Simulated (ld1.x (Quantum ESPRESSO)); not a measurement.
# A PAW potential for holmium, from input to tests, part 2 of 2

Do these settings give a usable potential? It is generated, then checked for transferability, scattering, ghosts and hardness.

ld1.x (Quantum ESPRESSO) 7.5; PBEsol, scalar-relativistic. The steps go on from the part before.

## 3. Transferability test

Input file Ho.test.in:

```
 &input
   title='Ho', zed=67., rel=1, dft='PBESOL', iswitch=2,
   config='[Xe] 4f11 5d0 6s2 6p0'
 /
 &test
   file_pseudo='Ho.UPF', nconf=8,
   configts(1)='4f11 5s2 5p6 5d0 6s2 6p0',
   configts(2)='4f11 5s2 5p6 5d0 6s1 6p0',
   configts(3)='4f11 5s2 5p6 5d0 6s0 6p0',
   configts(4)='4f10 5s2 5p6 5d0 6s0 6p0',
   configts(5)='4f11 5s1 5p6 5d0 6s2 6p0',
   configts(6)='4f12 5s2 5p6 5d0 6s0 6p0',
   configts(7)='4f10 5s2 5p6 5d1 6s1 6p0',
   configts(8)='4f11 5s2 5p6 5d0 6s0 6p2'
 /
```

On the command line:

```bash
$ ld1.x < Ho.test.in > Ho.test.out
```

Ho.test.out, the pseudopotential blocks, cut to the lines that bear on the results:

```text
     ---------------------- Testing the pseudopotential ----------------------

     Ho
     scalar relativistic calculation

     atomic number is 67.00   valence charge is 21.00
     dft =SLA  PW   PSX  PSC   lsd =0 sic =0 latt =0  beta=0.20 tr2=1.0E-14
     mesh =1265 r(mesh) =  99.01857 xmin = -7.00 dx = 0.01250

     n l     nl             e AE (Ry)        e PS (Ry)    De AE-PS (Ry)
     4 3     4F   1(11.00)       -0.23422       -0.23447        0.00024
     1 0     5S   1( 2.00)       -3.70564       -3.70580        0.00016
     2 1     5P   1( 6.00)       -1.90334       -1.90349        0.00015
     3 2     5D   1( 0.00)       -0.07781       -0.07789        0.00008
     2 0     6S   1( 2.00)       -0.27972       -0.27977        0.00004
     3 1     6P   1( 0.00)       -0.08283       -0.08287        0.00004

     eps = 3.9E-15  iter = 18

     Etot =  -25224.498643 Ry,  -12612.249321 Ha, -343196.787714 eV
     Etotps =  -821.432905 Ry,    -410.716453 Ha,  -11176.164032 eV

     Ekin =     637.118230 Ry,     318.559115 Ha,    8668.435116 eV
     Encl =   -1252.755772 Ry,    -626.377886 Ha,  -17044.610595 eV
     Ehrt =     326.476957 Ry,     163.238479 Ha,    4441.945295 eV
     Ecxc =    -532.272320 Ry,    -266.136160 Ha,   -7241.933847 eV
     (Ecc =    -108.956509 Ry,     -54.478255 Ha,   -1482.428832 eV)

     ---------------------- End of pseudopotential test ----------------------

     ---------------------- Testing the pseudopotential ----------------------

     Ho
     [...]
     n l     nl             e AE (Ry)        e PS (Ry)    De AE-PS (Ry)
     4 3     4F   1(11.00)       -0.71335       -0.69690       -0.01645  !
     1 0     5S   1( 2.00)       -4.19017       -4.18781       -0.00235
     2 1     5P   1( 6.00)       -2.38671       -2.38246       -0.00426
     3 2     5D   1( 0.00)       -0.49837       -0.49561       -0.00276
     2 0     6S   1( 1.00)       -0.65706       -0.66200        0.00494
     3 1     6P   1( 0.00)       -0.39781       -0.39745       -0.00036

     eps = 1.9E-15  iter = 26

     Etot =  -25224.033918 Ry,  -12612.016959 Ha, -343190.464806 eV
     Etotps =  -820.966333 Ry,    -410.483166 Ha,  -11169.815991 eV
     dEtot_ae =       0.464725 Ry
     dEtot_ps =       0.466572 Ry,   Delta E=      -0.001847 Ry

     [...]
     ---------------------- End of pseudopotential test ----------------------
```

6 tests gave no usable energy difference (4f11 5s2 5p6 5d0 6s0 6p0; 4f10 5s2 5p6 5d0 6s0 6p0; 4f11 5s1 5p6 5d0 6s2 6p0; 4f12 5s2 5p6 5d0 6s0 6p0; others); the test run stopped with "negative rho".

The tests as a table, with energies relative to 4f11 5s2 5p6 5d0 6s2 6p0.

| valence configuration | charge | ΔE all-electron (eV) | error AE − PS (meV) |
| --- | --- | --- | --- |
| 4f11 5s2 5p6 5d0 6s1 6p0 | +1 | 6.323 | -25 |

## 4. Scattering by logarithmic derivatives

Taken from the files of the generation run. The phase is arctan(r·u′/u) with u = r·R, unwrapped, with energies in Ry. A pole is an energy at which the radial function vanishes at the test radius. The pseudo phase is shifted by a multiple of π to meet the all-electron one at the reference energy. Levels narrower than the energy grid can be missing from the poles. Left out: p, where the overlap operator is not positive , so their phases aren't trusted. The last column is the largest difference on the grid between −1 and +1 Ry.

| channel | radius (bohr) | reference (Ry) | poles AE | poles PS | window around the reference with phases within 0.05 rad (Ry) | largest difference near zero (rad) |
| --- | --- | --- | --- | --- | --- | --- |
| s | 2.69 | -0.28 | -3.63, 3.36 | -3.63, 3.44 | the whole range | 0.003 |
| d | 2.69 | -0.08 | 1.03 | 1.03, 4.73 | below 2.7 | 0.001 |
| f | 2.69 | -0.23 | -0.19, 4.26 | -0.19, 4.27 | the whole range | 0.005 |

Phases (rad) along the scan:

| E (Ry) | f AE | f PS | d AE | d PS |
| --- | --- | --- | --- | --- |
| -6.00 | 1.429 | 1.429 | 1.417 | 1.416 |
| -5.48 | 1.423 | 1.423 | 1.409 | 1.409 |
| -4.96 | 1.416 | 1.416 | 1.401 | 1.400 |
| -4.44 | 1.409 | 1.409 | 1.390 | 1.390 |
| -3.92 | 1.400 | 1.401 | 1.378 | 1.377 |
| -3.40 | 1.390 | 1.390 | 1.362 | 1.361 |
| -2.88 | 1.378 | 1.378 | 1.342 | 1.341 |
| -2.36 | 1.363 | 1.363 | 1.314 | 1.313 |
| -1.84 | 1.344 | 1.344 | 1.272 | 1.271 |
| -1.32 | 1.317 | 1.317 | 1.200 | 1.200 |
| -0.80 | 1.271 | 1.271 | 1.038 | 1.038 |
| -0.28 | 0.513 | 0.509 | 0.384 | 0.383 |
| 0.24 | -1.890 | -1.889 | -1.125 | -1.125 |
| 0.76 | -2.016 | -2.015 | -1.491 | -1.491 |
| 1.28 | -2.255 | -2.253 | -1.624 | -1.625 |
| 1.80 | -2.950 | -2.945 | -1.714 | -1.717 |
| 2.32 | -4.009 | -4.007 | -1.807 | -1.820 |
| 2.84 | -4.416 | -4.416 | -1.947 | -2.014 |
| 3.36 | -4.577 | -4.577 | -2.262 | -2.856 |
| 3.88 | -4.665 | -4.665 | -3.221 | -4.317 |
| 4.40 | -4.728 | -4.726 | -4.121 | -4.621 |
| 4.92 | -4.782 | -4.779 | -4.408 | -4.756 |

## 5. Plane-wave convergence, by spherical Bessel functions

A separate test, outside the generator: the pseudo-atom's Hamiltonian at the reference potential is diagonalised in spherical Bessel functions j_l(qr) that vanish at 20 bohr, with q² up to the cutoff.

No cutoffs are read. The overlap operator is not positive in p (lowest eigenvalue -0.180), so the test is not defined there. The ghost test is not conclusive.

## 6. Summary of results

This closing draws on all 2 parts.

```
                                                quantity                                                     value
                                                 cutoffs                                            not determined
                                            bound ghosts                                            not determined
                            largest test error (AE − PS)  -25 meV, for 4f11 5s2 5p6 5d0 6s1 6p0 (6 tests unsolved)
largest phase difference near zero energy, channels read                                                 0.005 rad
         lowest eigenvalue of the overlap (Bessel basis)                                                -0.180 (p)
```

The overlap operator is not positive definite in p, so a plane-wave run would break down once the basis is large enough. The worst unpolarised test, 4f11 5s2 5p6 5d0 6s1 6p0, is off by 25 meV on 6.3 eV; by total energies transferability rates as fair where solved. The test run broke off, so later configurations gave nothing; the verdict rests on few tests. No cutoffs are read. Ghosts could not be judged. Near zero energy the phases of the channels with partial waves that could be evaluated agree within 0.005 rad.

Cost: the calculation behind this took 2.1 s (wall time) on one thread of Arm Neoverse V1. The machine was shared with other jobs.
